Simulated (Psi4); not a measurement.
**SiCNCl2F (SMILES N#C[Si](F)(Cl)Cl): SCAN/def2-SVP**

What is the vertical singlet–triplet gap of SiCNCl2F at SCAN/def2-SVP? 

Program for the calculation: Psi4 1.11.

4 further runs of the same task are left out: 4 set aside as unsound or not needed. Runs told in other sessions of the task aren't counted.

### 1 The molecule

SiCNCl2F: 6 atoms, total charge 0, spin state singlet. As SMILES, `N#C[Si](F)(Cl)Cl`. The shape is that of a PBE0-D4/def2-TZVP optimisation.

Bond lengths: N1–C2 1.151 Å, C2–Si3 1.830 Å, Si3–F4 1.572 Å, Si3–Cl5 2.006 Å, Si3–Cl6 2.006 Å. Angles: N1–C2–Si3 179.1°, C2–Si3–F4 107.4°, C2–Si3–Cl5 109.0°, C2–Si3–Cl6 109.0°, F4–Si3–Cl5 109.6°, F4–Si3–Cl6 109.6°, Cl5–Si3–Cl6 112.0°.

### 2 The energy at SCAN/def2-SVP

Input file calc.dat:

```
memory 1.6 GB

molecule molecule1 {
  0 1
  N      1.752600    -1.361000     1.114200
  C      0.923100    -0.763300     0.585900
  Si    -0.381900     0.210300    -0.249400
  F     -1.471500    -0.801900    -0.758800
  Cl     0.422900     1.177100    -1.812500
  Cl    -1.203100     1.474700     1.074300
  symmetry c1
}

set globals {
  basis                def2-SVP
  puream               true
  scf_type             pk
  dft_radial_points    35
  dft_spherical_points 110
}

result, w = energy('scan', return_wfn=True)
```

Started as:

```console
$ psi4 calc.dat calc.out -n 1
```

calc.out, shortened:

```text
[...]
  Running in c1 symmetry.
[...]
  Nuclear repulsion =  414.637220120483050
[...]
  Multiplicity = 1
[...]
  Nalpha       = 35
  Nbeta        = 35
[...]
    Number of basis functions: 96
[...]
   @RKS iter   1: -1402.14022969854204   -8.54789e-02   6.57173e-03 DIIS/ADIIS
[...]
   @RKS iter  10: -1402.32949264566378   -2.72478e-08   4.64090e-07 DIIS
[...]
    Orbital Energies [Eh]
    ---------------------
    Doubly Occupied:
       1A   -101.301243     2A   -101.301173     3A    -66.015386
       4A    -24.568325     5A    -14.190399     6A    -10.110377
       7A     -9.431978     8A     -9.431930     9A     -7.162137
      10A     -7.162096    11A     -7.152065    12A     -7.152016
      13A     -7.151964    14A     -7.151920    15A     -5.376606
      16A     -3.726146    17A     -3.726052    18A     -3.724131
      19A     -1.182607    20A     -0.896868    21A     -0.856177
      22A     -0.831465    23A     -0.594633    24A     -0.509417
      25A     -0.472049    26A     -0.467139    27A     -0.426069
      28A     -0.412289    29A     -0.368885    30A     -0.366204
      31A     -0.363447    32A     -0.350254    33A     -0.340986
      34A     -0.339470    35A     -0.332849
[...]
  @RKS Final Energy: -1402.32949264566378
   => Energetics <=
    Nuclear Repulsion Energy =            414.6372201204830503
    One-Electron Energy =               -2760.2729344466533803
    Two-Electron Energy =                1043.6773677680496348
    DFT Exchange-Correlation Energy =    -100.3711460875432522
    Empirical Dispersion Energy =           0.0000000000000000
    VV10 Nonlocal Energy =                  0.0000000000000000
    Total Energy =                      -1402.3294926456637768
[...]
 Multipole Moments:
 ------------------------------------------------------------------------------------
     Multipole            Electronic (a.u.)      Nuclear  (a.u.)        Total (a.u.)
 ------------------------------------------------------------------------------------
 L = 1.  Multiply by 2.5417464519 to convert [e a0] to [Debye]
 Dipole X            :         -1.9780672            1.5047054           -0.4733618
 Dipole Y            :          1.1860161           -0.5990592            0.5869568
 Dipole Z            :         -1.2356147            0.9091388           -0.3264760
 Magnitude           :                                                    0.8216911
[...]
```

Wall time 5.1 s (1 thread of Intel Xeon Platinum 8259CL at 2.50GHz (Skylake/Cascade Lake), shared host); peak memory 0.47 GiB.

### 3 The triplet

Input file input.in:

```
memory 1.6 GB

molecule molecule1 {
  0 3
  N      1.752600    -1.361000     1.114200
  C      0.923100    -0.763300     0.585900
  Si    -0.381900     0.210300    -0.249400
  F     -1.471500    -0.801900    -0.758800
  Cl     0.422900     1.177100    -1.812500
  Cl    -1.203100     1.474700     1.074300
  symmetry c1
}

set globals {
  basis                def2-SVP
  reference            uks
  puream               true
  scf_type             pk
  dft_radial_points    35
  dft_spherical_points 110
  maxiter              100
}

energy_value, wavefunction = energy("scan", return_wfn=True)
print_variables()
```

Started as:

```console
$ psi4 -i input.in -o input.out -n 1
```

input.out, shortened:

```text
[...]
  Running in c1 symmetry.
[...]
  Nuclear repulsion =  414.637220120483050
[...]
  Multiplicity = 3
[...]
  Nalpha       = 36
  Nbeta        = 34
[...]
    Number of basis functions: 96
[...]
   @UKS iter   1: -1401.56836245417571    4.86388e-01   8.97157e-03 ADIIS/DIIS
[...]
   @UKS iter  18: -1402.11277798244555    2.58766e-07   6.77771e-07 DIIS
[...]
   @S^2 Observed:                2.006331262E+00
[...]
  @UKS Final Energy: -1402.11277798244555
   => Energetics <=
    Nuclear Repulsion Energy =            414.6372201204830503
    One-Electron Energy =               -2760.2935753881179153
    Two-Electron Energy =                1043.9738954461586218
    DFT Exchange-Correlation Energy =    -100.4303181609693354
    Empirical Dispersion Energy =           0.0000000000000000
    VV10 Nonlocal Energy =                  0.0000000000000000
    Total Energy =                      -1402.1127779824455502
  UHF NO Occupations:
  HONO-2 :   34  A 1.9982057
  HONO-1 :   35  A 1.0000000
[...]
 Multipole Moments:
 ------------------------------------------------------------------------------------
     Multipole            Electronic (a.u.)      Nuclear  (a.u.)        Total (a.u.)
 ------------------------------------------------------------------------------------
 L = 1.  Multiply by 2.5417464519 to convert [e a0] to [Debye]
 Dipole X            :         -1.6651995            1.5047054           -0.1604941
 Dipole Y            :          0.9486894           -0.5990592            0.3496301
 Dipole Z            :         -1.0351047            0.9091388           -0.1259660
 Magnitude           :                                                    0.4048049
[...]
```

Wall time 8.1 s (1 thread of Intel Xeon Platinum 8259CL at 2.50GHz (Skylake/Cascade Lake), shared host); peak memory 0.47 GiB.

### 4 Results

Level: SCAN/def2-SVP.

| quantity | value |
| --- | --- |
| singlet: total energy | -1402.32949 Eh |
| singlet: dipole moment | 2.09 D |
| singlet: HOMO energy | -9.06 eV |
| singlet: LUMO energy | -2.12 eV |
| singlet: HOMO–LUMO gap | 6.94 eV |
| triplet: total energy | -1402.11278 Eh |
| triplet: dipole moment | 1.03 D |
| triplet: HOMO energy (highest over α and β) | -3.88 eV |
| triplet: ⟨S²⟩ | 2.006 |
| vertical energy of the triplet above the singlet | 5.897 eV |

At this shape the triplet lies 5.90 eV (136 kcal/mol) above the singlet.
